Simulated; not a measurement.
# V3In: magnetic states

This session on V3In sets out to relax the cell, then find which magnetic order is lowest.

Computed with an electronic-structure code (DFT PBE, scalar-relativistic, plane waves, PAW for the base; runs at other levels say so in their headings and inputs, unless a step's input says otherwise).

### 1 The system as given

Symmetry: Fm-3m, No. 225, cubic system. The conventional cell has a = 6.331 Å, b = 6.331 Å, c = 6.331 Å, α = 90.00°, β = 90.00°, γ = 90.00°. V (site symmetry -43m) has 4 V at 2.74 Å and 4 In at 2.74 Å as nearest neighbours. V (site symmetry m-3m) has 8 V at 2.74 Å as nearest neighbours. In (site symmetry m-3m) is surrounded by 8 V at 2.74 Å.

As a file:

```xyz
4
Lattice="0.0000 3.1656 3.1656 3.1656 0.0000 3.1656 3.1656 3.1656 0.0000" Properties=species:S:1:pos:R:3 pbc="T T T"
V     1.5828    1.5828    1.5828
V     4.7484    4.7484    4.7484
V     3.1656    3.1656    3.1656
In    0.0000    0.0000    0.0000
```

The structure is invented: a known structure type filled with these elements, not a reported compound.

### 2 Probe: one point at the start

input.yaml

```yaml
crystal:
  lattice:
    - [0.0, 3.1656328523, 3.1656328523]
    - [3.1656328523, 0.0, 3.1656328523]
    - [3.1656328523, 3.1656328523, 0.0]
  atoms:
    - { symbol: V, position: [0.25, 0.25, 0.25], spin: 2.0 }
    - { symbol: V, position: [0.75, 0.75, 0.75], spin: 2.0 }
    - { symbol: V, position: [0.5, 0.5, 0.5], spin: 2.0 }
    - { symbol: In, position: [0.0, 0.0, 0.0] }
basis:
  ecutwfc: 420
kpoints:
  mp_grid: { grid: [6, 6, 6] }
hamiltonian:
  xc: pbe
scf:
  occupations: { method: gaussian, width: 0.1 }
  lower_state_search: "off"
output:
  forces: true
  stress: true
  eigenvalues: true
  populations: true
magnetization:
  spin_polarized: true
```

Started as:

```sh
$ dft run input.yaml --threads 1 --pin off --max-ram 2560MiB --backend cpu --events-out ev --progress --plain --runs-dir out
```

What it wrote, cut to the lines that bear on the results:

```text
Warning: RAYON_NUM_THREADS=1 ignored (pool sized by the plan → 1); use --threads N
[...]
Pseudopotentials: kind: paw
Pseudopotential: V, paw, valence charge 13, recommended cutoff 420 eV (normal), V.paw
Pseudopotential: In, paw, valence charge 13, recommended cutoff 420 eV (normal), In.paw
Functional definition: PBE
[...]
Crystal: 4 atoms, lattice volume = 63.447 Å³
Basis set: ecut = 420 eV, 1243 PW (Γ), exchange–correlation on 60×60×60 points (8 copies of the dense FFT grid, shifted against one another)
Bands: 35, of which v1, the nominal top of the filled ones, is band 26 counted from 1 (25 counted from 0)
Symmetry: 48 space group operations
Space group: Fm-3m (ITA 225), of the structure as read, at distance tolerance 4.0e-5 Å
Magnetic group: BNS 225.116 (UNI 1618), of the structure as read, at distance tolerance 4.0e-5 Å
k-points: 16 of 216
[...]
WARN: the starting moments were not kept: the SCF closed with an absolute magnetisation of 8.0e-5 μB, where they sum to 6 μB in size (3 sites). That is at most 0.1 of that sum. Measured as dr2_m measures the in/out step, that magnetisation stands 1.6e-9 eV from none, at or under the [...]
Free energy (F): -14334.233540 eV
[...]
E sigma→0 (E₀):  -14334.223753 eV
Entropy (-TS):   -0.019573 eV (-4.893 meV/atom)
Fermi energy:    14.986262 eV
[...]
--- Forces (eV/Å), atoms counted from 1 ---
  atom   1  V      0.00000000     0.00000000     0.00000000
  atom   2  V     -0.00000000     0.00000000     0.00000000
  atom   3  V      0.00000000    -0.00000000    -0.00000000
  atom   4  In    -0.00000000     0.00000000     0.00000000
[...]
--- Stress (GPa, compression-positive) ---
       -4.544029       0.000000       0.000000
        0.000000      -4.544029       0.000000
        0.000000       0.000000      -4.544029
  P = ⅓ Tr σ = -4.5440 GPa (-45.440 kbar)
--- Band table (eV; the first three rows and the last of 32) ---
[...]
--- Löwdin populations: 4 sites ---
  site symbol       q [e]    m [muB]
     0      V     12.4784    -0.0000
     1      V     12.4784    -0.0000
     2      V     12.6565     0.0000
     3     In     14.0139     0.0000
  spilling = 0.007169 (of n_electrons = 52.000000)
```

It took 23 s on 1 thread of Intel Xeon at 2.50GHz (Skylake/Cascade Lake), shared host; peak memory 0.4 GiB.

By site:

| atom | Löwdin electrons |
| --- | --- |
| V1 | 12.48 |
| V2 | 12.48 |
| V3 | 12.66 |
| In4 | 14.01 |

The Löwdin counts miss 0.37 of the 52 electrons, which the atomic orbitals do not span, so they are no charges.

From the probe: pressure -4.5 GPa, largest force 0.00 eV/Å, gap on this mesh 0.02 eV. By this gap the next run takes a mesh of 12×12×12.

### 3 The relaxation

input.yaml

```yaml
crystal:
  lattice:
    - [0.0, 3.1656328523, 3.1656328523]
    - [3.1656328523, 0.0, 3.1656328523]
    - [3.1656328523, 3.1656328523, 0.0]
  atoms:
    - { symbol: V, position: [0.25, 0.25, 0.25] }
    - { symbol: V, position: [0.75, 0.75, 0.75] }
    - { symbol: V, position: [0.5, 0.5, 0.5] }
    - { symbol: In, position: [0.0, 0.0, 0.0] }
basis:
  ecutwfc: 420
kpoints:
  mp_grid: { grid: [12, 12, 12] }
hamiltonian:
  xc: pbe
scf:
  occupations: { method: gaussian, width: 0.1 }
output:
  forces: true
  stress: true
  eigenvalues: true
relax:
  adjacent_minimum: "off"
  f_tol: 0.01
  max_steps: 80
  cell: { stress_tol: 0.05 }
```

Started as:

```sh
$ dft run input.yaml --threads 1 --pin off --max-ram 2560MiB --backend cpu --events-out ev --progress --plain --runs-dir out
```

What it wrote:

```text
Warning: RAYON_NUM_THREADS=1 ignored (pool sized by the plan → 1); use --threads N
Engine: dft, x86_64-unknown-linux-gnu
[... 4 set-up lines as earlier in the session ...]
  parameter kappa = 0.804
  parameter beta = 0.06672455060314922
  exchange = pbe_x(kappa = kappa, mu = beta*pi^2/3)
  correlation = pbe_c(beta = beta)
Crystal: 4 atoms, lattice volume = 63.447 Å³
Basis set: ecut = 420 eV, 1243 PW (Γ), exchange–correlation on 60×60×60 points (8 copies of the dense FFT grid, shifted against one another)
Bands: 32, of which v1, the nominal top of the filled ones, is band 26 counted from 1 (25 counted from 0)
[... 2 set-up lines as earlier in the session ...]
k-points: 72 of 1728
Non-local potential: V, projectors of the file, l = 0: 3, l = 1: 2, l = 2: 3, l = 3: 1
Non-local potential: In, projectors of the file, l = 0: 2, l = 1: 2, l = 2: 2, l = 3: 2
PAW form: soft (Blöchl's): semilocal exchange-correlation on the pseudo side does not see the compensation charge
PAW one-centre angular grid: V, 590 points (default); XC on 64 Gauss nodes
PAW one-centre angular grid: In, 590 points (default); XC on 64 Gauss nodes
Initial density: superposition of atomic densities (neutral atoms: chi_scale 0, normalization atom), corrected by the library's trained network
Initial wavefunctions: pseudopotential atomic-orbital guess
Functional: x = pbe(κ = 0.804, μ = 0.2195149727645171), c = pbe(β = 0.06672455060314922)
SCF iter   1: F=—  HF=-14334.238843 eV  |F-HF|=—  |Δ(HF+E_count)|=         —  Δρ=6.73e-3  dr2=3.37e-2  ethr=1.77e-3  ⟨swp⟩=4.8  Hψ=7771  notcnv=0
preconditioner: auto → Kerker (q_TF=auto, 2.639 Å⁻¹)  [metal: Δε(μ)=0.024 eV  Ē_g=7.500 eV  σ=0.100 eV  W_gap=0.13  n_scr=14 (ndim 8)  ℏωp=24.7 eV  f_vac=0.000  D(μ)=3.07/eV (n_scr^D=26)]
SCF iter   2: F=—  HF=-14334.238211 eV  |F-HF|=—  |Δ(HF+E_count)|=   6.31e-4  Δρ=2.40e-3  dr2=2.89e-3  ethr=6.48e-5  ⟨swp⟩=1.0  Hψ=2880  notcnv=0
SCF iter   3: F=—  HF=-14334.238323 eV  |F-HF|=—  |Δ(HF+E_count)|=   1.11e-4  Δρ=6.55e-4  dr2=1.40e-4  ethr=5.57e-6  ⟨swp⟩=2.0  Hψ=2502  notcnv=0
SCF iter   4: F=—  HF=-14334.238349 eV  |F-HF|=—  |Δ(HF+E_count)|=   2.59e-5  Δρ=1.81e-4  dr2=1.65e-5  ethr=2.69e-7  ⟨swp⟩=2.0  Hψ=2912  notcnv=0
SCF iter   5: F=—  HF=-14334.238347 eV  |F-HF|=—  |Δ(HF+E_count)|=   1.33e-6  Δρ=4.32e-5  dr2=1.33e-6  ethr=3.18e-8  ⟨swp⟩=2.0  Hψ=3502  notcnv=0
SCF iter   6: F=—  HF=-14334.238347 eV  |F-HF|=—  |Δ(HF+E_count)|=   1.37e-7  Δρ=1.57e-5  dr2=2.09e-7  ethr=2.57e-9  ⟨swp⟩=2.0  Hψ=2902  notcnv=0
SCF iter   7: F=-14334.238347 eV  HF=-14334.238347 eV  |F-HF|=5.36e-9  |Δ(HF+E_count)|=   1.40e-8  Δρ=2.93e-6  dr2=7.51e-9  ethr=1.92e-10  ⟨swp⟩=5.2  Hψ=6973  notcnv=0
SCF 1 converged in 7 iterations: F = -14334.238347 eV  dr2 = 7.51e-9
relax step   1: F+E_penalty+E_count = -14334.23834708 eV  Δ(F+E_penalty+E_count) = +0.000e0 eV  max|allowed force component| = 3.007e-17 eV/Å  Δτ_max = 0.0000 Å  P = -4.610 GPa  Ω = 63.447 Å³  (7 SCF iters, dr2 threshold 1.00e-7 eV, accepted)
Crystal: 4 atoms, lattice volume = 59.705 Å³
Basis set: ecut = 420 eV, 1211 PW (Γ), exchange–correlation on 60×60×60 points (8 copies of the dense FFT grid, shifted against one another)
Initial density: handed on by an earlier stage of this run
Initial wavefunctions: those handed on with the density
iter 1 solved again at ethr=5.71e-5 eV; its pass at ethr=3.10e-3 eV (dr2=2.97e-2 eV) is discarded
SCF iter   1: F=—  HF=-14334.250946 eV  |F-HF|=—  |Δ(HF+E_count)|=         —  Δρ=5.59e-3  dr2=3.03e-2  ethr=5.71e-5  ⟨swp⟩=1.0  Hψ=11743  notcnv=0
preconditioner: auto → Kerker (q_TF=auto, 2.666 Å⁻¹)  [metal: Δε(μ)=0.023 eV  Ē_g=7.639 eV  σ=0.100 eV  W_gap=0.13  n_scr=14 (ndim 8)  ℏωp=25.4 eV  f_vac=0.000  D(μ)=2.91/eV (n_scr^D=26)]
SCF iter   2: F=—  HF=-14334.246839 eV  |F-HF|=—  |Δ(HF+E_count)|=   4.11e-3  Δρ=2.50e-3  dr2=7.06e-3  ethr=5.71e-5  ⟨swp⟩=1.1  Hψ=2356  notcnv=0
SCF iter   3: F=—  HF=-14334.245026 eV  |F-HF|=—  |Δ(HF+E_count)|=   1.81e-3  Δρ=8.03e-4  dr2=6.50e-4  ethr=1.36e-5  ⟨swp⟩=2.0  Hψ=3022  notcnv=0
SCF iter   4: F=—  HF=-14334.244766 eV  |F-HF|=—  |Δ(HF+E_count)|=   2.60e-4  Δρ=2.41e-4  dr2=4.65e-5  ethr=1.25e-6  ⟨swp⟩=2.0  Hψ=3314  notcnv=0
SCF iter   5: F=—  HF=-14334.244757 eV  |F-HF|=—  |Δ(HF+E_count)|=   9.15e-6  Δρ=8.77e-5  dr2=2.82e-6  ethr=8.95e-8  ⟨swp⟩=3.0  Hψ=4454  notcnv=0
SCF iter   6: F=—  HF=-14334.244757 eV  |F-HF|=—  |Δ(HF+E_count)|=   3.02e-7  Δρ=2.78e-5  dr2=4.27e-7  ethr=7.69e-10  ⟨swp⟩=5.8  Hψ=9046  notcnv=0
SCF iter   7: F=-14334.244757 eV  HF=-14334.244757 eV  |F-HF|=2.42e-8  |Δ(HF+E_count)|=   4.55e-8  Δρ=5.99e-6  dr2=2.94e-8  ethr=7.69e-10  ⟨swp⟩=3.8  Hψ=6493  notcnv=0
SCF 2 converged in 7 iterations: F = -14334.244757 eV  dr2 = 2.94e-8
relax step   2: F+E_penalty+E_count = -14334.24475699 eV  Δ(F+E_penalty+E_count) = -6.410e-3 eV  max|allowed force component| = 3.169e-16 eV/Å  Δτ_max = 0.0000 Å  P = +4.708 GPa  Ω = 59.705 Å³  energy of the carried Pulay correction = +1.704e-3 eV  (7 SCF iters, dr2 threshold 4.00e-7 eV, accepted)
Crystal: 4 atoms, lattice volume = 61.539 Å³
iter 1 solved again at ethr=1.58e-5 eV; its pass at ethr=3.10e-3 eV (dr2=8.22e-3 eV) is discarded
SCF iter   1: F=—  HF=-14334.270418 eV  |F-HF|=—  |Δ(HF+E_count)|=         —  Δρ=2.85e-3  dr2=8.42e-3  ethr=1.58e-5  ⟨swp⟩=1.0  Hψ=11762  notcnv=0
preconditioner: auto → Kerker (q_TF=auto, 2.653 Å⁻¹)  [metal: Δε(μ)=0.020 eV  Ē_g=7.651 eV  σ=0.100 eV  W_gap=0.11  n_scr=14 (ndim 8)  ℏωp=25.0 eV  f_vac=0.000  D(μ)=3.12/eV (n_scr^D=26)]
SCF iter   2: F=—  HF=-14334.269327 eV  |F-HF|=—  |Δ(HF+E_count)|=   1.09e-3  Δρ=1.27e-3  dr2=1.94e-3  ethr=1.58e-5  ⟨swp⟩=1.1  Hψ=2313  notcnv=0
SCF iter   3: F=—  HF=-14334.268827 eV  |F-HF|=—  |Δ(HF+E_count)|=   5.01e-4  Δρ=4.07e-4  dr2=1.79e-4  ethr=3.73e-6  ⟨swp⟩=2.0  Hψ=2975  notcnv=0
SCF iter   4: F=—  HF=-14334.268766 eV  |F-HF|=—  |Δ(HF+E_count)|=   6.10e-5  Δρ=1.22e-4  dr2=1.19e-5  ethr=3.44e-7  ⟨swp⟩=2.0  Hψ=3312  notcnv=0
SCF iter   5: F=—  HF=-14334.268762 eV  |F-HF|=—  |Δ(HF+E_count)|=   3.48e-6  Δρ=4.64e-5  dr2=8.61e-7  ethr=2.29e-8  ⟨swp⟩=3.0  Hψ=4534  notcnv=0
SCF iter   6: F=-14334.268762 eV  HF=-14334.268762 eV  |F-HF|=9.25e-8  |Δ(HF+E_count)|=   4.33e-8  Δρ=1.40e-5  dr2=1.12e-7  ethr=7.69e-10  ⟨swp⟩=5.2  Hψ=8854  notcnv=0
SCF 3 converged in 6 iterations: F = -14334.268762 eV  dr2 = 1.12e-7
relax step   3: F+E_penalty+E_count = -14334.26876203 eV  Δ(F+E_penalty+E_count) = -2.401e-2 eV  max|allowed force component| = 2.822e-16 eV/Å  Δτ_max = 0.0000 Å  P = -0.234 GPa  Ω = 61.539 Å³  energy of the carried Pulay correction = +8.562e-4 eV  (6 SCF iters, dr2 threshold 4.00e-7 eV, accepted)
Crystal: 4 atoms, lattice volume = 61.450 Å³
iter 1 solved again at ethr=3.11e-8 eV; its pass at ethr=3.10e-3 eV (dr2=1.62e-5 eV) is discarded
SCF iter   1: F=—  HF=-14334.268867 eV  |F-HF|=—  |Δ(HF+E_count)|=         —  Δρ=1.27e-4  dr2=1.67e-5  ethr=3.11e-8  ⟨swp⟩=2.0  Hψ=11378  notcnv=0
preconditioner: auto → Kerker (q_TF=auto, 2.653 Å⁻¹)  [metal: Δε(μ)=0.019 eV  Ē_g=7.616 eV  σ=0.100 eV  W_gap=0.10  n_scr=14 (ndim 8)  ℏωp=25.1 eV  f_vac=0.000  D(μ)=3.06/eV (n_scr^D=26)]
SCF iter   2: F=—  HF=-14334.268872 eV  |F-HF|=—  |Δ(HF+E_count)|=   5.62e-6  Δρ=5.91e-5  dr2=4.11e-6  ethr=3.11e-8  ⟨swp⟩=1.0  Hψ=2308  notcnv=0
SCF iter   3: F=—  HF=-14334.268871 eV  |F-HF|=—  |Δ(HF+E_count)|=   1.04e-6  Δρ=1.77e-5  dr2=3.22e-7  ethr=7.90e-9  ⟨swp⟩=2.0  Hψ=3029  notcnv=0
iter 4 did not close the SCF: its close was put off for the readings that it lacked (scf_convergence_deferred on its scf_iter line)
SCF iter   4: F=-14334.268871 eV  HF=-14334.268871 eV  |F-HF|=2.57e-8  |Δ(HF+E_count)|=   1.26e-7  Δρ=5.43e-6  dr2=2.41e-8  ethr=6.19e-10  ⟨swp⟩=2.0  Hψ=3315  notcnv=0
iter 5 did not close the SCF: its close was put off for the readings that it lacked (scf_convergence_deferred on its scf_iter line)
SCF iter   5: F=-14334.268871 eV  HF=-14334.268871 eV  |F-HF|=6.35e-10  |Δ(HF+E_count)|=   7.69e-9  Δρ=2.05e-6  dr2=1.62e-9  ethr=4.63e-11  ⟨swp⟩=3.0  Hψ=4524  notcnv=0
SCF iter   6: F=-14334.268871 eV  HF=-14334.268871 eV  |F-HF|=1.56e-10  |Δ(HF+E_count)|=  6.91e-11  Δρ=5.82e-7  dr2=1.91e-10  ethr=3.11e-12  ⟨swp⟩=1.0  Hψ=5863  notcnv=0
SCF 4 converged in 6 iterations: F = -14334.268871 eV  dr2 = 1.91e-10
relax step   4: F+E_penalty+E_count = -14334.26887105 eV  Δ(F+E_penalty+E_count) = -1.090e-4 eV  max|allowed force component| = 2.591e-16 eV/Å  Δτ_max = 0.0000 Å  P = -0.011 GPa  Ω = 61.450 Å³  energy of the carried Pulay correction = +8.969e-4 eV  (6 SCF iters, dr2 threshold 1.37e-7 eV, accepted)
Initial wavefunctions: pseudopotential atomic-orbital guess (no wavefunctions were taken with the density)
iter 1 solved again at ethr=9.27e-8 eV; its pass at ethr=3.10e-3 eV (dr2=4.82e-5 eV) is discarded
SCF iter   1: F=—  HF=-14334.267935 eV  |F-HF|=—  |Δ(HF+E_count)|=         —  Δρ=6.69e-5  dr2=3.91e-7  ethr=9.27e-8  ⟨swp⟩=3.0  Hψ=13398  notcnv=0
preconditioner: auto → Kerker (q_TF=auto, 2.653 Å⁻¹)  [metal: Δε(μ)=0.019 eV  Ē_g=7.618 eV  σ=0.100 eV  W_gap=0.10  n_scr=14 (ndim 8)  ℏωp=25.1 eV  f_vac=0.000  D(μ)=3.07/eV (n_scr^D=26)]
SCF iter   2: F=—  HF=-14334.267943 eV  |F-HF|=—  |Δ(HF+E_count)|=   8.72e-6  Δρ=3.59e-5  dr2=1.76e-7  ethr=7.51e-10  ⟨swp⟩=2.0  Hψ=4183  notcnv=0
SCF iter   3: F=—  HF=-14334.267943 eV  |F-HF|=—  |Δ(HF+E_count)|=   1.24e-7  Δρ=8.28e-6  dr2=1.01e-8  ethr=3.39e-10  ⟨swp⟩=2.0  Hψ=3101  notcnv=0
SCF iter   4: F=—  HF=-14334.267943 eV  |F-HF|=—  |Δ(HF+E_count)|=   3.07e-9  Δρ=1.86e-6  dr2=9.00e-10  ethr=1.94e-11  ⟨swp⟩=2.0  Hψ=3967  notcnv=0
SCF iter   5: F=—  HF=-14334.267943 eV  |F-HF|=—  |Δ(HF+E_count)|=  5.46e-10  Δρ=6.88e-7  dr2=2.76e-10  ethr=1.73e-12  ⟨swp⟩=2.0  Hψ=4182  notcnv=0
SCF iter   6: F=-14334.267943 eV  HF=-14334.267943 eV  |F-HF|=0.00e0  |Δ(HF+E_count)|=  2.55e-11  Δρ=9.48e-8  dr2=3.16e-12  ethr=1.00e-12  ⟨swp⟩=3.0  Hψ=7796  notcnv=0
SCF 5 converged in 6 iterations: F = -14334.267943 eV  dr2 = 3.16e-12
relax step   5: F+E_penalty+E_count = -14334.26794335 eV  Δ(F+E_penalty+E_count) = +9.277e-4 eV  max|allowed force component| = 2.776e-16 eV/Å  Δτ_max = 0.0000 Å  P = -0.006 GPa  Ω = 61.450 Å³  stress off target by 5.98e-3 GPa  SCF on the basis re-selected at this cell (its energy is not comparable with the rows above)  (6 SCF iters)
basis re-selected at this cell: Δ(F+E_penalty+E_count) = +9.277e-4 eV, ΔP = +0.005 GPa vs the last step (what re-selecting the basis moved, of the pressure what is left beyond the Pulay correction that the steps carried, after the strain that the cell walked since its last selection, with what the two solves' SCF thresholds leave and, on support functions, any second-order correction that the steps lacked; it is no measure of the basis error at this ecutwfc). This SCF's stress stands 5.98e-3 GPa from its target on what of the cell is left free (relax.cell.stress_tol is 5.00e-2 GPa) and its largest allowed force component is 2.78e-16 eV/Å (relax.f_tol is 1.00e-2 eV/Å): within both
SCF converged after 6 iterations
Free energy (F): -14334.267943 eV
Harris-Foulkes:  -14334.267943 eV  (|F-HF|=0.00e0)
Internal energy: -14334.252617 eV  (E = F + TS)
E sigma→0 (E₀):  -14334.260280 eV
Entropy (-TS):   -0.015327 eV (-3.832 meV/atom)
Fermi energy:    15.560833 eV
--- Per-component energies (eV) ---
  E_band       = -436.499322
  E_kinetic    = 1251.408555
  E_local      = -3696.120500  (includes V_loc(G=0)·N_el)
  E_nonlocal   = 230.699525
  E_hartree    = 1635.007132
  E_xc         = -607.007104
  E_vxc        = -595.988341  (∫ρ·V_xc dr)
  E_paw        = -7493.035080  (= ΣΔE_a)
  E_vpaw       = -896.513729  (= ΣTr[D̂ρ^β])
  E_aug_tail   = 0.000858  (compensation charges beyond the density's cutoff)
  E_ewald      = -5655.206002
  E_smearing   = -0.015327  (= −TS)
  E_closure    = -0.000000  (closes the sum)
  Σ components = -14334.267943   (vs F -14334.267943, Δ=0.00e0)
--- Forces (eV/Å), atoms counted from 1 ---
  atom   1  V      0.00000000     0.00000000     0.00000000
  atom   2  V     -0.00000000    -0.00000000    -0.00000000
  atom   3  V      0.00000000    -0.00000000     0.00000000
  atom   4  In     0.00000000     0.00000000     0.00000000
  max |Σ_I F_I| component: 4.50e-29 eV/Å
--- Stress (GPa, compression-positive) ---
       -0.005976      -0.000000      -0.000000
       -0.000000      -0.005976      -0.000000
       -0.000000      -0.000000      -0.005976
  P = ⅓ Tr σ = -0.0060 GPa (-0.060 kbar)
--- Band table (eV; the first three rows and the last of 72) ---
  k-point 0: bands = ["-48.5717", "-48.5324", "-48.1663", "-22.4431", "-22.4431", "-22.4431", "-22.4130", "-22.4130", "-22.4130", "-21.9752", "-21.9752", "-21.9752", "1.4470", "1.4470", "1.4470", "1.5155", "1.5155", "6.8443", "13.2995", "13.2995", "13.2995", "13.6704", "13.6704", "15.0214", "15.0214", "15.0214", "17.2119", "17.2119", "17.2119", "17.5441", "17.5441", "17.5683"]
  k-point 1: bands = ["-48.5706", "-48.5329", "-48.1670", "-22.4543", "-22.4461", "-22.4461", "-22.4111", "-22.4111", "-22.4002", "-21.9772", "-21.9741", "-21.9741", "1.4457", "1.4476", "1.4476", "1.5173", "1.5173", "6.9312", "13.2000", "13.2403", "13.2403", "13.7888", "13.7888", "15.0001", "15.0001", "15.0027", "17.0140", "17.0998", "17.0998", "17.5496", "17.5496", "17.5888"]
  k-point 2: bands = ["-48.5676", "-48.5342", "-48.1687", "-22.4674", "-22.4530", "-22.4530", "-22.4074", "-22.4074", "-22.3838", "-21.9818", "-21.9710", "-21.9710", "1.4422", "1.4493", "1.4493", "1.5220", "1.5220", "7.1872", "12.9125", "13.1660", "13.1660", "14.0271", "14.0271", "14.9120", "14.9483", "14.9483", "16.5901", "16.8592", "16.8592", "17.5062", "17.5062", "17.6323"]
  k-point 71: bands = ["-48.5455", "-48.5455", "-48.1796", "-22.5470", "-22.4574", "-22.4538", "-22.4538", "-22.3437", "-22.3430", "-21.9793", "-21.9793", "-21.9440", "1.4338", "1.4338", "1.4699", "1.5182", "1.5536", "9.4929", "12.0651", "12.0651", "13.0609", "14.1391", "14.6023", "14.6023", "14.9089", "15.5597", "15.5597", "15.8832", "16.5424", "17.1687", "17.2655", "17.3882"]
--- Relaxed structure (4 steps of the walk, 4 accepted, 1 SCFs on fresh bases) ---
  F+E_penalty+E_count = -14334.26794335 eV   max|allowed force component| = 2.776e-16 eV/Å   (the final SCF, on the basis selected at the relaxed cell)
  cell:  # Å, volume = 61.4497 Å³
    - [1.0509204817847153e-33, 3.132059372821238, 3.132059372821238]
    - [3.132059372821238, 1.3375351586350924e-34, 3.132059372821238]
    - [3.132059372821238, 3.132059372821238, 3.471222197410121e-34]
  atoms:
    - { symbol: V, position: [0.25, 0.25, 0.25] }
    - { symbol: V, position: [0.7500000000000001, 0.7500000000000001, 0.7500000000000001] }
    - { symbol: V, position: [0.5, 0.5, 0.5] }
    - { symbol: In, position: [3.094010425934035e-33, -3.8934095844977336e-33, -1.7512812558456224e-33] }
```

Run time: 80 s. Hardware: 1 thread of Intel Xeon at 2.50GHz (Skylake/Cascade Lake), shared host; peak memory 0.46 GiB.

The steps of the relaxation:

```
step  energy from step 1 (eV/cell)  largest force component (eV/Å)  pressure (GPa)  volume (Å³)
   1                        0.0000                          0.0000           -4.61        63.45
   2                       -0.0064                          0.0000            4.71        59.71
   3                       -0.0304                          0.0000           -0.23        61.54
   4                       -0.0305                          0.0000           -0.01        61.45
   5                       -0.0296                          0.0000           -0.01        61.45
```

Step 1 is the start. Step 5 repeats the geometry before it on a plane-wave basis chosen anew for that cell, so its energy need not be comparable with the rows above.

Lengths and angles in the start's conventional setting:

|  | before | after | change |
| --- | --- | --- | --- |
| a (Å) | 6.331 | 6.264 | -1.1 % |
| b (Å) | 6.331 | 6.264 | -1.1 % |
| c (Å) | 6.331 | 6.264 | -1.1 % |
| volume (Å³/atom) | 15.86 | 15.36 | -3.1 % |
| shortest distance (Å) | 2.742 | 2.712 | -1.1 % |
| space group (0.01 Å) | Fm-3m | Fm-3m | same |

The run keeps the 48 symmetry operations of the start, so it could not have lowered the symmetry.

(Part 1 of 2 ends here.)
